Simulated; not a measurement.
# Ga4As4O: the cost of one run

Computed with an electronic-structure code (DFT PBE, scalar-relativistic, plane waves, PAW, unless a step's input says otherwise).

6 further runs of the same task are left out: 2 that didn't finish, 4 set aside as unsound or not needed. Runs told in other sessions of the task aren't counted.

**1. The starting structure**

It takes space group P3m1 (No. 156, trigonal). The conventional cell has a = 4.050 Å, b = 4.050 Å, c = 26.377 Å, α = 90.00°, β = 90.00°, γ = 120.00°. As (site symmetry 3m) is surrounded by 3 Ga at 2.48 Å. Ga (site symmetry 3m) is surrounded by 4 As at 2.48 to 2.50 Å. As (site symmetry 3m) has 4 Ga at 2.48 to 2.50 Å in its first shell of neighbours. Ga (site symmetry 3m) is surrounded by 4 As at 2.48 to 2.54 Å. As (site symmetry 3m) is surrounded by 4 Ga at 2.47 to 2.54 Å. Ga (site symmetry 3m) is surrounded by 4 As at 2.47 to 2.61 Å. Around As (site symmetry 3m) lie 4 Ga at 2.46 to 2.61 Å. Ga (site symmetry 3m) has 1 O at 1.88 Å and 3 As at 2.46 Å in its first shell of neighbours. Only part of the 9 independent sites is listed.

Coordinates:

```
CELL_PARAMETERS angstrom
4.04953 0.00000 0.00000
-2.02477 3.50700 0.00000
0.00000 0.00000 26.37695
ATOMIC_POSITIONS crystal
As 0.33333 0.66667 0.15165
Ga 0.66667 0.33333 0.18348
As 0.66667 0.33333 0.27815
Ga 0.33333 0.66667 0.30998
As 0.33333 0.66667 0.40641
Ga 0.66667 0.33333 0.43671
As 0.66667 0.33333 0.53559
Ga 0.33333 0.66667 0.56401
O 0.33333 0.66667 0.63529
```

This is the geometry of the first run shown, built on a cell relaxed beforehand with the same method.

**2. Plan of the line**

Atoms count from 1 in the order of the input.

O is moved over the surface cell; relaxed at each place: the height of the adsorbate's atoms; substrate rigid; the origin of the map has the adsorbate above Ga8.

First coordinate, position of O9 along the first surface vector, from above Ga8: 9 values from 0.000 to 0.889, periodic. Second coordinate, position of O9 along the second surface vector, from above Ga8: 9 values from 0.000 to 0.889, periodic.

Relaxed at each point: the height of the adsorbate's atoms; substrate rigid. Points are written as (first, second).

The two vectors of the plane (Å): (4.050, 0.000, 0.000); (-2.025, 3.507, 0.000).

**3. Grid point (0/9, 0/9) of the map's two axes**

Input file input.yaml:

```yaml
crystal:
  lattice:
    - [4.0495347693, 0.0, 0.0]
    - [-2.0247673847, 3.5069999838, 0.0]
    - [0.0, 0.0, 26.3769492746]
  atoms:
    - { symbol: As, position: [0.3333333333, 0.6666666667, 0.1516475601] }
    - { symbol: Ga, position: [0.6666666667, 0.3333333333, 0.1834795374] }
    - { symbol: As, position: [0.6666666667, 0.3333333333, 0.2781491155] }
    - { symbol: Ga, position: [0.3333333333, 0.6666666667, 0.3099810927] }
    - { symbol: As, position: [0.3333333333, 0.6666666667, 0.4064123605] }
    - { symbol: Ga, position: [0.6666666667, 0.3333333333, 0.4367072898] }
    - { symbol: As, position: [0.6666666667, 0.3333333333, 0.5355940981] }
    - { symbol: Ga, position: [0.3333333333, 0.6666666667, 0.5640132648] }
    - { symbol: O, position: [0.3333333333, 0.6666666667, 0.635287618], spin: 2.0 }
basis:
  ecutwfc: 420
kpoints:
  mp_grid: { grid: [9, 9, 1] }
hamiltonian:
  xc: pbe
  pseudopotentials: { kind: paw, paw: { folder: soft_1 } }
scf:
  occupations: { method: gaussian, width: 0.05 }
output:
  forces: true
  eigenvalues: true
  populations: true
magnetization:
  spin_polarized: true
relax:
  adjacent_minimum: "off"
  f_tol: 0.025
  max_steps: 16
  constraints: [{ sites: [0, 1, 2, 3, 4, 5, 6, 7] }, { sites: [8], fix: xy }]
efield:
  axis: 3
  dipole_correction: true
  ramp_width: 0.04
```

On the command line:

```console
> dft run input.yaml --threads 4 --pin off --max-ram 12288MiB --backend cpu --events-out ev --progress --plain --runs-dir out
```

Q: Estimate wall time and peak memory on 4 threads of Arm Neoverse V2, shared host.

About 2.1 min, with a peak of 1.2 GiB.
